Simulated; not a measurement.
# A bilayer of two Te₂Pt sheets of the 1T type: slide and spacing of two sheets

How does the energy of a bilayer of two Te₂Pt sheets of the 1T type (6 atoms in the cell) change over two coordinates at once? A grid of runs gives the map.

Computed with an electronic-structure code (DFT PBE+D3(BJ), scalar-relativistic, plane waves, PAW, unless a step's input says otherwise).

23 further runs of the same task are left out: 23 set aside as unsound or not needed. Runs told in other sessions of the task aren't counted.

### 1 Starting point

It takes space group P-3m1 (No. 164, trigonal). Conventional cell: a = 3.974 Å, b = 3.974 Å, c = 32.000 Å, α = 90.00°, β = 90.00°, γ = 120.00°. Around Pt (site symmetry -3m) lie 6 Te at 2.69 Å. Te (site symmetry 3m) has 3 Pt at 2.69 Å in its first shell of neighbours.

Structure file:

```
CELL_PARAMETERS angstrom
3.97372 0.00000 0.00000
-1.98686 3.44134 0.00000
0.00000 0.00000 32.00000
ATOMIC_POSITIONS crystal
Pt 0.00000 0.00000 0.50000
Te 0.33333 0.66667 0.54400
Te 0.66667 0.33333 0.45600
```

This sheet was relaxed beforehand with the same method; its gap on the mesh is 0.68 eV.

### 2 Setting up the map

Atoms count from 1 in the order of the input.

The upper layer of a bilayer is slid along a line and lifted, both layers rigid.

First coordinate, slide of the upper layer along the long diagonal of the hexagonal surface cell, from Te6 above Te2: 9 values from 0.00 to 6.12 Å, periodic. Second coordinate, distance between the facing planes of atoms: 6 values from 3.13 to 4.93 Å.

Nothing else is relaxed. Energies count from the two layers apart. Points are written as (first, second).

Of the runs on the grid, 8 are shown in the steps below; the others differ only in the two coordinates.

### 3 The run at (0.00 Å, 4.33 Å)

The cell repeats along c, and a dipole correction in the vacuum removes the field between the copies.

Input file input.yaml:

```yaml
crystal:
  lattice:
    - [3.9737190961, 0.0, 0.0]
    - [-1.9868595481, 3.4413416847, 0.0]
    - [0.0, 0.0, 23.1325104384]
  atoms:
    - { symbol: Pt, position: [0.0, 0.0, 0.2554036504] }
    - { symbol: Te, position: [0.3333333333, 0.6666666667, 0.3162758853] }
    - { symbol: Te, position: [0.6666666667, 0.3333333333, 0.1945314155] }
    - { symbol: Pt, position: [-0.3333333333, 0.3333333333, 0.5643305712] }
    - { symbol: Te, position: [0.0, 1.0, 0.6252028061] }
    - { symbol: Te, position: [0.3333333333, 0.6666666667, 0.5034583363] }
basis:
  ecutwfc: 420
kpoints:
  mp_grid: { grid: [9, 9, 1] }
hamiltonian:
  xc: pbe
  pseudopotentials: { kind: paw, paw: { folder: soft_1 } }
  dispersion: d3bj
scf:
  occupations: { method: gaussian, width: 0.05 }
output:
  forces: true
  eigenvalues: true
efield:
  axis: 3
  dipole_correction: true
  ramp_width: 0.04
```

The run is started by

```console
$ dft run input.yaml --threads 2 --pin off --max-ram 6144MiB --backend cpu --events-out ev --progress --plain --runs-dir out
```

The log of the run, cut to the lines that bear on the results:

```text
Warning: RAYON_NUM_THREADS=2 ignored (pool sized by the plan → 2); use --threads N
[...]
Pseudopotentials: kind: paw
Pseudopotential: Pt, paw, valence charge 18, recommended cutoff 420 eV (normal), <dir>
Pseudopotential: Te, paw, valence charge 16, recommended cutoff 420 eV (normal), <dir>
Functional definition: PBE
[...]
Crystal: 6 atoms, lattice volume = 316.335 Å³
Basis set: ecut = 420 eV, 6269 PW (Γ), exchange–correlation on 54×54×320 points (8 copies of the dense FFT grid, shifted against one another)
Bands: 60, of which v1, the nominal top of the filled ones, is band 50 counted from 1 (49 counted from 0)
Symmetry: 6 space group operations
k-points: 12 of 81 (time reversal used)
[...]
SCF converged after 12 iterations
Free energy (F): -52974.078233 eV
[...]
E sigma→0 (E₀):  -52974.078233 eV
Fermi energy:    3.996830 eV
Dipole field:    D = 0.000022 V/Å  (p = 0.000038 e·Å, saw-weighted, corrected)
Work function:   Φ+ = 4.3698 eV   Φ− = 4.3703 eV
Levels:          The Fermi level and band energies are counted from a zero that moves with the ramp; work functions are not
[...]
--- Forces (eV/Å), atoms counted from 1 ---
  atom   1  Pt     0.00000000     0.00000000     0.02905494
  atom   2  Te    -0.00000000     0.00000000     0.07100466
  atom   3  Te     0.00000000    -0.00000000     0.00721100
  atom   4  Pt    -0.00000000     0.00000000    -0.02906227
  atom   5  Te    -0.00000000    -0.00000000    -0.00719614
  atom   6  Te     0.00000000    -0.00000000    -0.07103817
[...]
--- Band table (eV; the first three rows and the last of 12) ---
[...]
```

Wall time 5.3 s (2 threads of AMD EPYC 9R45 (Zen 5), shared host); peak memory 0.67 GiB.

This gives gap on the mesh 0.57 eV (a mesh can miss band crossings, so it may be none).

That is −0.257 J/m² from the zero.

### 4 Point (1.53 Å, 4.33 Å)

Edit input.yaml of step 3 so:

```diff
@@ -9,5 +9,5 @@
     - { symbol: Te, position: [0.6666666667, 0.3333333333, 0.1945314155] }
-    - { symbol: Pt, position: [-0.3333333333, 0.3333333333, 0.5643305712] }
-    - { symbol: Te, position: [0.0, 1.0, 0.6252028061] }
-    - { symbol: Te, position: [0.3333333333, 0.6666666667, 0.5034583363] }
+    - { symbol: Pt, position: [-0.1111111111, 0.1111111111, 0.5643305712] }
+    - { symbol: Te, position: [0.2222222222, 0.7777777778, 0.6252028061] }
+    - { symbol: Te, position: [0.5555555556, 0.4444444444, 0.5034583363] }
 basis:
```

The run is started by

```console
$ dft run input.yaml --threads 2 --pin off --max-ram 6144MiB --backend cpu --events-out ev --progress --plain --runs-dir out
```

The log of the run, cut to the lines that bear on the results:

```text
[...]
SCF converged after 11 iterations
Free energy (F): -52974.086295 eV
[...]
E sigma→0 (E₀):  -52974.086295 eV
Fermi energy:    3.989333 eV
Dipole field:    D = 0.000070 V/Å  (p = 0.000123 e·Å, saw-weighted, corrected)
Work function:   Φ+ = 4.3742 eV   Φ− = 4.3759 eV
Levels:          The Fermi level and band energies are counted from a zero that moves with the ramp; work functions are not
[...]
--- Forces (eV/Å), atoms counted from 1 ---
  atom   1  Pt     0.00525851    -0.00303600     0.04398863
  atom   2  Te    -0.00421242     0.00243204     0.08765218
  atom   3  Te    -0.00481102     0.00277765     0.00431949
  atom   4  Pt    -0.00525819     0.00303582    -0.04398156
  atom   5  Te     0.00481036    -0.00277726    -0.00433537
  atom   6  Te     0.00421247    -0.00243207    -0.08764979
[...]
--- Band table (eV; the first three rows and the last of 25) ---
[...]
```

Run time: 9.8 s. Hardware: 2 threads of AMD EPYC 9R45 (Zen 5), shared host; peak memory 0.79 GiB.

This gives gap on the mesh 0.57 eV (a mesh can miss band crossings, so it may be none).

On the map this point reads −0.267 J/m².

[end of part 1 of 3]
